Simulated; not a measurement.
**Te: which structure is lowest**

Aim: relax 2 candidate structures of Te by the same steps and rank them by energy.

Program: an electronic-structure code. Level of theory: DFT PBE, scalar-relativistic, plane waves, PAW. These are calculated values, not measurements.

7 further runs of the same task are left out: 7 set aside as unsound or not needed.

## 1. Starting point

Symmetry: P4/mmm, No. 123, tetragonal system. The conventional cell has a = 3.357 Å, b = 3.357 Å, c = 3.439 Å, α = 90.00°, β = 90.00°, γ = 90.00°. Around Te (site symmetry 4/mmm) lie 6 Te at 3.36 to 3.44 Å.

As a file:

```xyz
1
Lattice="3.3569 0.0000 0.0000 0.0000 3.3569 0.0000 0.0000 0.0000 3.4394" Properties=species:S:1:pos:R:3 pbc="T T T"
Te    0.0000    0.0000    0.0000
```

This is candidate A: P type (P4/mmm, No. 123).

## 2. Quick check of gap, pressure and forces (candidate A)

input.yaml reads:

```yaml
crystal:
  lattice:
    - [3.3568551219, 0.0, 0.0]
    - [0.0, 3.3568551219, 0.0]
    - [0.0, 0.0, 3.4394193679]
  atoms:
    - { symbol: Te, position: [0.0, 0.0, 0.0] }
basis:
  ecutwfc: 420
kpoints:
  mp_grid: { grid: [6, 6, 6] }
hamiltonian:
  xc: pbe
scf:
  occupations: { method: gaussian, width: 0.1 }
  lower_state_search: "off"
output:
  forces: true
  stress: true
  eigenvalues: true
```

Output (excerpt; [...] marks lines left out):

```text
Warning: RAYON_NUM_THREADS=1 ignored (pool sized by the plan → 1); use --threads N
[...]
Pseudopotentials: kind: paw
Pseudopotential: Te, paw, valence charge 16, recommended cutoff 420 eV (normal), Te.paw
Functional definition: PBE
[...]
Crystal: 1 atoms, lattice volume = 38.757 Å³
Basis set: ecut = 420 eV, 747 PW (Γ), exchange–correlation on 48×48×48 points (8 copies of the dense FFT grid, shifted against one another)
Bands: 12, of which v1, the nominal top of the filled ones, is band 8 counted from 1 (7 counted from 0)
Symmetry: 16 space group operations
Space group: P4/mmm (ITA 123), of the structure as read, at distance tolerance 3.4e-5 Å
k-points: 40 of 216
[...]
SCF iter   6: F=-6979.664174 eV  HF=-6979.664174 eV  |F-HF|=5.54e-9  |Δ(HF+E_count)|=   4.99e-8  Δρ=3.51e-6  dr2=9.02e-9  ethr=4.08e-10  ⟨swp⟩=4.0  Hψ=2155  notcnv=0
[...]
SCF converged after 6 iterations
Free energy (F): -6979.664174 eV
[...]
E sigma→0 (E₀):  -6979.659317 eV
Entropy (-TS):   -0.009716 eV (-9.716 meV/atom)
Fermi energy:    6.826908 eV
[...]
--- Forces (eV/Å), atoms counted from 1 ---
  atom   1  Te    -0.00000000     0.00000000     0.00000000
[...]
--- Stress (GPa, compression-positive) ---
       -5.919271       0.000000       0.000000
        0.000000      -5.919271       0.000000
        0.000000       0.000000      -4.413750
  P = ⅓ Tr σ = -5.4174 GPa (-54.174 kbar)
--- Band table (eV; the first three rows and the last of 40) ---
  k-point 0: bands = ["-30.2883", "-30.2585", "-30.2441", "-30.2297", "-30.2297", "-5.6087", "7.5516", "7.9722", "7.9722", "12.6166", "13.2142", "13.2682"]
[...]
```

Run time: 1 s. Hardware: 1 thread of an x86-64 CPU, shared host; peak memory 0.34 GiB.

Read-out: pressure -5.4 GPa, largest force 0.00 eV/Å, gap on this mesh none (metal). Stress or forces are large, so a loose relaxation on a coarse mesh comes first.

## 3. A loose first relaxation (candidate A)

input.yaml: that of step 2 with these lines changed.

```diff
@@ -20 +20,6 @@
   eigenvalues: true
+relax:
+  adjacent_minimum: "off"
+  f_tol: 0.04
+  max_steps: 70
+  cell: { stress_tol: 0.4 }
```

Output:

```text
Warning: RAYON_NUM_THREADS=1 ignored (pool sized by the plan → 1); use --threads N
Engine: dft, x86_64-unknown-linux-gnu
[... 3 set-up lines as earlier in the session ...]
  parameter kappa = 0.804
  parameter beta = 0.06672455060314922
  exchange = pbe_x(kappa = kappa, mu = beta*pi^2/3)
  correlation = pbe_c(beta = beta)
Crystal: 1 atoms, lattice volume = 38.757 Å³
Basis set: ecut = 420 eV, 747 PW (Γ), exchange–correlation on 48×48×48 points (8 copies of the dense FFT grid, shifted against one another)
Bands: 12, of which v1, the nominal top of the filled ones, is band 8 counted from 1 (7 counted from 0)
[... 2 set-up lines as earlier in the session ...]
k-points: 40 of 216
Non-local potential: Te, projectors of the file, l = 0: 2, l = 1: 2, l = 2: 2, l = 3: 2
PAW form: soft (Blöchl's): semilocal exchange-correlation on the pseudo side does not see the compensation charge
PAW one-centre angular grid: Te, 590 points (default); XC on 64 Gauss nodes
Initial density: superposition of atomic densities (neutral atoms: chi_scale 0, normalization atom), corrected by the library's trained network
Initial wavefunctions: pseudopotential atomic-orbital guess
Functional: x = pbe(κ = 0.804, μ = 0.2195149727645171), c = pbe(β = 0.06672455060314922)
SCF iter   1: F=—  HF=-6979.664678 eV  |F-HF|=—  |Δ(HF+E_count)|=         —  Δρ=1.48e-3  dr2=1.22e-3  ethr=1.77e-3  ⟨swp⟩=5.8  Hψ=3040  notcnv=0
preconditioner: auto → LDOS  [metal: Δε(μ)=0.040 eV  Ē_g=11.333 eV  σ=0.100 eV  W_gap=0.22  n_scr=6 (ndim 8)  ℏωp=14.6 eV  f_vac=0.045  D(μ)=1.85/eV (n_scr^D=18)  β→1.0]
SCF iter   2: F=—  HF=-6979.664246 eV  |F-HF|=—  |Δ(HF+E_count)|=   4.33e-4  Δρ=7.69e-4  dr2=2.30e-4  ethr=7.63e-6  ⟨swp⟩=2.0  Hψ=1122  notcnv=0  defer=2
SCF iter   3: F=—  HF=-6979.664191 eV  |F-HF|=—  |Δ(HF+E_count)|=   5.49e-5  Δρ=1.96e-4  dr2=2.24e-5  ethr=1.44e-6  ⟨swp⟩=2.0  Hψ=780  notcnv=0  defer=2
SCF iter   4: F=—  HF=-6979.664175 eV  |F-HF|=—  |Δ(HF+E_count)|=   1.60e-5  Δρ=5.91e-5  dr2=2.68e-6  ethr=1.40e-7  ⟨swp⟩=2.1  Hψ=559  notcnv=0  defer=2
iter 5 did not close the SCF: its close was put off for the readings that it lacked (scf_convergence_deferred on its scf_iter line)
SCF iter   5: F=-6979.664174 eV  HF=-6979.664174 eV  |F-HF|=6.85e-9  |Δ(HF+E_count)|=   2.88e-7  Δρ=1.53e-5  dr2=6.53e-8  ethr=1.68e-8  ⟨swp⟩=2.8  Hψ=785  notcnv=0  defer=2
SCF iter   6: F=-6979.664174 eV  HF=-6979.664174 eV  |F-HF|=5.54e-9  |Δ(HF+E_count)|=   4.99e-8  Δρ=3.51e-6  dr2=9.02e-9  ethr=4.08e-10  ⟨swp⟩=4.0  Hψ=2155  notcnv=0
SCF 1 converged in 6 iterations: F = -6979.664174 eV  dr2 = 9.02e-9
relax step   1: F+E_penalty+E_count = -6979.66417447 eV  Δ(F+E_penalty+E_count) = +0.000e0 eV  max|allowed force component| = 0.000e0 eV/Å  Δτ_max = 0.0000 Å  P = -5.417 GPa  Ω = 38.757 Å³  (6 SCF iters, dr2 threshold 1.00e-7 eV, accepted)
Crystal: 1 atoms, lattice volume = 33.766 Å³
Basis set: ecut = 420 eV, 675 PW (Γ), exchange–correlation on 48×48×48 points (8 copies of the dense FFT grid, shifted against one another)
Initial density: handed on by an earlier stage of this run
Initial wavefunctions: those handed on with the density
iter 1 solved again at ethr=1.22e-5 eV; its pass at ethr=3.10e-3 eV (dr2=1.95e-3 eV) is discarded
SCF iter   1: F=—  HF=-6979.786023 eV  |F-HF|=—  |Δ(HF+E_count)|=         —  Δρ=1.84e-3  dr2=1.84e-3  ethr=1.22e-5  ⟨swp⟩=2.1  Hψ=4108  notcnv=0
preconditioner: auto → LDOS  [insulator: Δε(μ)=0.118 eV  Ē_g=11.927 eV  σ=0.100 eV  W_gap=0.60  n_scr=6 (ndim 8)  ℏωp=15.7 eV  f_vac=0.020  D(μ)=0.88/eV (n_scr^D=6)  ε∞_Penn≈2.7  β→1.0]
SCF iter   2: F=—  HF=-6979.785908 eV  |F-HF|=—  |Δ(HF+E_count)|=   1.15e-4  Δρ=5.64e-4  dr2=1.23e-4  ethr=1.15e-5  ⟨swp⟩=2.2  Hψ=583  notcnv=0
SCF iter   3: F=—  HF=-6979.785950 eV  |F-HF|=—  |Δ(HF+E_count)|=   4.15e-5  Δρ=1.98e-4  dr2=1.61e-5  ethr=7.67e-7  ⟨swp⟩=2.8  Hψ=852  notcnv=0
SCF iter   4: F=—  HF=-6979.785943 eV  |F-HF|=—  |Δ(HF+E_count)|=   6.40e-6  Δρ=4.53e-5  dr2=4.61e-7  ethr=1.00e-7  ⟨swp⟩=2.0  Hψ=796  notcnv=0
SCF iter   5: F=-6979.785944 eV  HF=-6979.785944 eV  |F-HF|=2.29e-9  |Δ(HF+E_count)|=   5.59e-7  Δρ=1.01e-5  dr2=3.30e-8  ethr=6.25e-10  ⟨swp⟩=7.0  Hψ=2471  notcnv=0
SCF 2 converged in 5 iterations: F = -6979.785944 eV  dr2 = 3.30e-8
relax step   2: F+E_penalty+E_count = -6979.78594370 eV  Δ(F+E_penalty+E_count) = -1.218e-1 eV  max|allowed force component| = 0.000e0 eV/Å  Δτ_max = 0.0000 Å  P = -1.554 GPa  Ω = 33.766 Å³  energy of the carried Pulay correction = +6.931e-4 eV  (5 SCF iters, dr2 threshold 1.00e-7 eV, accepted)
Crystal: 1 atoms, lattice volume = 32.077 Å³
Basis set: ecut = 420 eV, 627 PW (Γ), exchange–correlation on 48×48×48 points (8 copies of the dense FFT grid, shifted against one another)
iter 1 solved again at ethr=2.62e-6 eV; its pass at ethr=3.10e-3 eV (dr2=4.19e-4 eV) is discarded
SCF iter   1: F=—  HF=-6979.790600 eV  |F-HF|=—  |Δ(HF+E_count)|=         —  Δρ=8.49e-4  dr2=3.87e-4  ethr=2.62e-6  ⟨swp⟩=2.1  Hψ=4121  notcnv=0
preconditioner: auto → none  [insulator: Δε(μ)=0.144 eV  Ē_g=12.169 eV  σ=0.100 eV  W_gap=0.59  n_scr=6 (ndim 8)  ℏωp=16.1 eV  f_vac=0.016  D(μ)=0.61/eV (n_scr^D=0)  ε∞_Penn≈2.7]
SCF iter   2: F=—  HF=-6979.790562 eV  |F-HF|=—  |Δ(HF+E_count)|=   3.77e-5  Δρ=3.94e-4  dr2=6.73e-5  ethr=2.42e-6  ⟨swp⟩=1.8  Hψ=594  notcnv=0
SCF iter   3: F=—  HF=-6979.790575 eV  |F-HF|=—  |Δ(HF+E_count)|=   1.27e-5  Δρ=5.83e-5  dr2=1.47e-6  ethr=4.21e-7  ⟨swp⟩=1.1  Hψ=489  notcnv=0
SCF iter   4: F=-6979.790575 eV  HF=-6979.790575 eV  |F-HF|=1.78e-8  |Δ(HF+E_count)|=   7.17e-7  Δρ=1.09e-5  dr2=2.34e-8  ethr=6.25e-10  ⟨swp⟩=7.0  Hψ=2530  notcnv=0
SCF 3 converged in 4 iterations: F = -6979.790575 eV  dr2 = 2.34e-8
relax step   3: F+E_penalty+E_count = -6979.79057535 eV  Δ(F+E_penalty+E_count) = -4.632e-3 eV  max|allowed force component| = 0.000e0 eV/Å  Δτ_max = 0.0000 Å  P = +0.946 GPa  Ω = 32.077 Å³  energy of the carried Pulay correction = +9.552e-4 eV  (4 SCF iters, dr2 threshold 1.00e-7 eV, accepted)
Crystal: 1 atoms, lattice volume = 32.695 Å³
Basis set: ecut = 420 eV, 643 PW (Γ), exchange–correlation on 48×48×48 points (8 copies of the dense FFT grid, shifted against one another)
iter 1 solved again at ethr=4.76e-7 eV; its pass at ethr=3.10e-3 eV (dr2=7.62e-5 eV) is discarded
SCF iter   1: F=—  HF=-6979.792343 eV  |F-HF|=—  |Δ(HF+E_count)|=         —  Δρ=3.33e-4  dr2=6.07e-5  ethr=4.76e-7  ⟨swp⟩=2.4  Hψ=4129  notcnv=0
preconditioner: auto → none  [insulator: Δε(μ)=0.155 eV  Ē_g=12.072 eV  σ=0.100 eV  W_gap=0.65  n_scr=6 (ndim 8)  ℏωp=15.9 eV  f_vac=0.022  D(μ)=0.64/eV (n_scr^D=0)  ε∞_Penn≈2.7]
SCF iter   2: F=—  HF=-6979.792341 eV  |F-HF|=—  |Δ(HF+E_count)|=   2.00e-6  Δρ=1.53e-4  dr2=1.06e-5  ethr=3.80e-7  ⟨swp⟩=1.8  Hψ=581  notcnv=0
SCF iter   3: F=—  HF=-6979.792343 eV  |F-HF|=—  |Δ(HF+E_count)|=   1.33e-6  Δρ=2.20e-5  dr2=2.13e-7  ethr=6.59e-8  ⟨swp⟩=1.1  Hψ=490  notcnv=0
SCF iter   4: F=-6979.792343 eV  HF=-6979.792343 eV  |F-HF|=2.61e-9  |Δ(HF+E_count)|=   1.15e-7  Δρ=4.33e-6  dr2=3.78e-9  ethr=6.25e-10  ⟨swp⟩=5.8  Hψ=2177  notcnv=0
SCF 4 converged in 4 iterations: F = -6979.792343 eV  dr2 = 3.78e-9
relax step   4: F+E_penalty+E_count = -6979.79234294 eV  Δ(F+E_penalty+E_count) = -1.768e-3 eV  max|allowed force component| = 0.000e0 eV/Å  Δτ_max = 0.0000 Å  P = -0.077 GPa  Ω = 32.695 Å³  energy of the carried Pulay correction = +8.574e-4 eV  (4 SCF iters, dr2 threshold 1.00e-7 eV, accepted)
Initial wavefunctions: pseudopotential atomic-orbital guess (no wavefunctions were taken with the density)
iter 1 solved again at ethr=8.80e-8 eV; its pass at ethr=3.10e-3 eV (dr2=1.41e-5 eV) is discarded
SCF iter   1: F=—  HF=-6979.791599 eV  |F-HF|=—  |Δ(HF+E_count)|=         —  Δρ=1.26e-4  dr2=6.89e-7  ethr=8.80e-8  ⟨swp⟩=3.3  Hψ=4162  notcnv=0
preconditioner: auto → none  [insulator: Δε(μ)=0.154 eV  Ē_g=12.074 eV  σ=0.100 eV  W_gap=0.65  n_scr=6 (ndim 8)  ℏωp=15.9 eV  f_vac=0.021  D(μ)=0.65/eV (n_scr^D=0)  ε∞_Penn≈2.7]
SCF iter   2: F=—  HF=-6979.791605 eV  |F-HF|=—  |Δ(HF+E_count)|=   6.34e-6  Δρ=6.00e-5  dr2=1.59e-7  ethr=4.31e-9  ⟨swp⟩=2.1  Hψ=776  notcnv=0
SCF iter   3: F=—  HF=-6979.791606 eV  |F-HF|=—  |Δ(HF+E_count)|=   5.05e-7  Δρ=1.09e-5  dr2=5.85e-9  ethr=9.95e-10  ⟨swp⟩=3.0  Hψ=804  notcnv=0
SCF iter   4: F=-6979.791606 eV  HF=-6979.791606 eV  |F-HF|=2.87e-10  |Δ(HF+E_count)|=   2.11e-8  Δρ=1.63e-6  dr2=2.81e-10  ethr=4.00e-12  ⟨swp⟩=6.0  Hψ=2138  notcnv=0
SCF 5 converged in 4 iterations: F = -6979.791606 eV  dr2 = 2.81e-10
relax step   5: F+E_penalty+E_count = -6979.79160581 eV  Δ(F+E_penalty+E_count) = +7.371e-4 eV  max|allowed force component| = 0.000e0 eV/Å  Δτ_max = 0.0000 Å  P = -0.087 GPa  Ω = 32.695 Å³  stress off target by 1.30e-1 GPa  SCF on the basis re-selected at this cell (its energy is not comparable with the rows above)  (4 SCF iters)
basis re-selected at this cell: Δ(F+E_penalty+E_count) = +7.371e-4 eV, ΔP = -0.010 GPa vs the last step (what re-selecting the basis moved, of the pressure what is left beyond the Pulay correction that the steps carried, after the strain that the cell walked since its last selection, with what the two solves' SCF thresholds leave and, on support functions, any second-order correction that the steps lacked; it is no measure of the basis error at this ecutwfc). This SCF's stress stands 1.30e-1 GPa from its target on what of the cell is left free (relax.cell.stress_tol is 4.00e-1 GPa) and its largest allowed force component is 0.00e0 eV/Å (relax.f_tol is 4.00e-2 eV/Å): within both
SCF converged after 4 iterations
Free energy (F): -6979.791606 eV
Harris-Foulkes:  -6979.791606 eV  (|F-HF|=2.87e-10)
Internal energy: -6979.788378 eV  (E = F + TS)
E sigma→0 (E₀):  -6979.789992 eV
Entropy (-TS):   -0.003228 eV (-3.228 meV/atom)
Fermi energy:    9.386474 eV
--- Per-component energies (eV) ---
  E_band       = -257.939336
  E_kinetic    = 179.810822
  E_local      = -1213.359649  (includes V_loc(G=0)·N_el)
  E_nonlocal   = -310.521678
  E_hartree    = 784.569389
  E_xc         = -123.930505
  E_vxc        = -103.625862  (∫ρ·V_xc dr)
  E_paw        = -4661.966086  (= ΣΔE_a)
  E_vpaw       = -379.381492  (= ΣTr[D̂ρ^β])
  E_aug_tail   = -0.000183  (compensation charges beyond the density's cutoff)
  E_ewald      = -1634.390488
  E_smearing   = -0.003228  (= −TS)
  E_closure    = 0.000000  (closes the sum)
  Σ components = -6979.791606   (vs F -6979.791606, Δ=0.00e0)
--- Forces (eV/Å), atoms counted from 1 ---
  atom   1  Te    -0.00000000     0.00000000     0.00000000
  max |Σ_I F_I| component: 1.97e-31 eV/Å
--- Stress (GPa, compression-positive) ---
       -0.129742       0.000000       0.000000
        0.000000      -0.129742       0.000000
        0.000000       0.000000      -0.001200
  P = ⅓ Tr σ = -0.0869 GPa (-0.869 kbar)
--- Band table (eV; the first three rows and the last of 40) ---
  k-point 0: bands = ["-28.0808", "-28.0177", "-28.0119", "-27.9789", "-27.9789", "-4.2722", "9.9012", "10.8608", "10.8608", "14.9979", "15.7091", "16.1863"]
  k-point 1: bands = ["-28.0805", "-28.0117", "-28.0073", "-27.9815", "-27.9815", "-3.9958", "7.5888", "11.1016", "11.1016", "15.9854", "16.5031", "18.0336"]
  k-point 2: bands = ["-28.0799", "-28.0114", "-27.9865", "-27.9865", "-27.9864", "-3.3086", "4.7690", "11.6575", "11.6575", "16.7253", "17.4970", "21.1866"]
  k-point 39: bands = ["-28.0487", "-28.0071", "-28.0071", "-27.9738", "-27.9375", "1.0661", "6.1566", "6.1566", "6.8534", "13.5855", "14.0099", "14.0099"]
--- Relaxed structure (4 steps of the walk, 4 accepted, 1 SCFs on fresh bases) ---
  F+E_penalty+E_count = -6979.79160581 eV   max|allowed force component| = 0.000e0 eV/Å   (the final SCF, on the basis selected at the relaxed cell)
  cell:  # Å, volume = 32.6953 Å³
    - [3.151329907030964, 1.910394126112488e-34, 0.0]
    - [1.910394126112488e-34, 3.151329907030964, 0.0]
    - [0.0, 0.0, 3.292283118050824]
  atoms:
    - { symbol: Te, position: [0.0, 0.0, 0.0] }
```

Wall time 4.9 s (1 thread of an x86-64 CPU, shared host); peak memory 0.35 GiB.

Step by step:

| step | E - E(step 1) (eV/cell) | largest force component (eV/Å) | pressure (GPa) | volume (Å³) |
| --- | --- | --- | --- | --- |
| 1 | 0.0000 | 0.0000 | -5.42 | 38.76 |
| 2 | -0.1218 | 0.0000 | -1.55 | 33.77 |
| 3 | -0.1264 | 0.0000 | 0.95 | 32.08 |
| 4 | -0.1282 | 0.0000 | -0.08 | 32.70 |
| 5 | -0.1274 | 0.0000 | -0.09 | 32.70 |

Step 1 is the start. Step 5 repeats the geometry before it on a plane-wave basis chosen anew for that cell, so its energy need not be comparable with the rows above.

|  | before | after | change |
| --- | --- | --- | --- |
| a (Å) | 3.357 | 3.151 | -6.1 % |
| b (Å) | 3.357 | 3.151 | -6.1 % |
| c (Å) | 3.439 | 3.292 | -4.3 % |
| volume (Å³/atom) | 38.76 | 32.70 | -15.6 % |
| shortest distance (Å) | 3.357 | 3.151 | -6.1 % |
| space group (0.01 Å) | P4/mmm | P4/mmm | same |

The run keeps the 16 symmetry operations of the start, so it could not have lowered the symmetry.

(Part 1 of 4 ends here.)
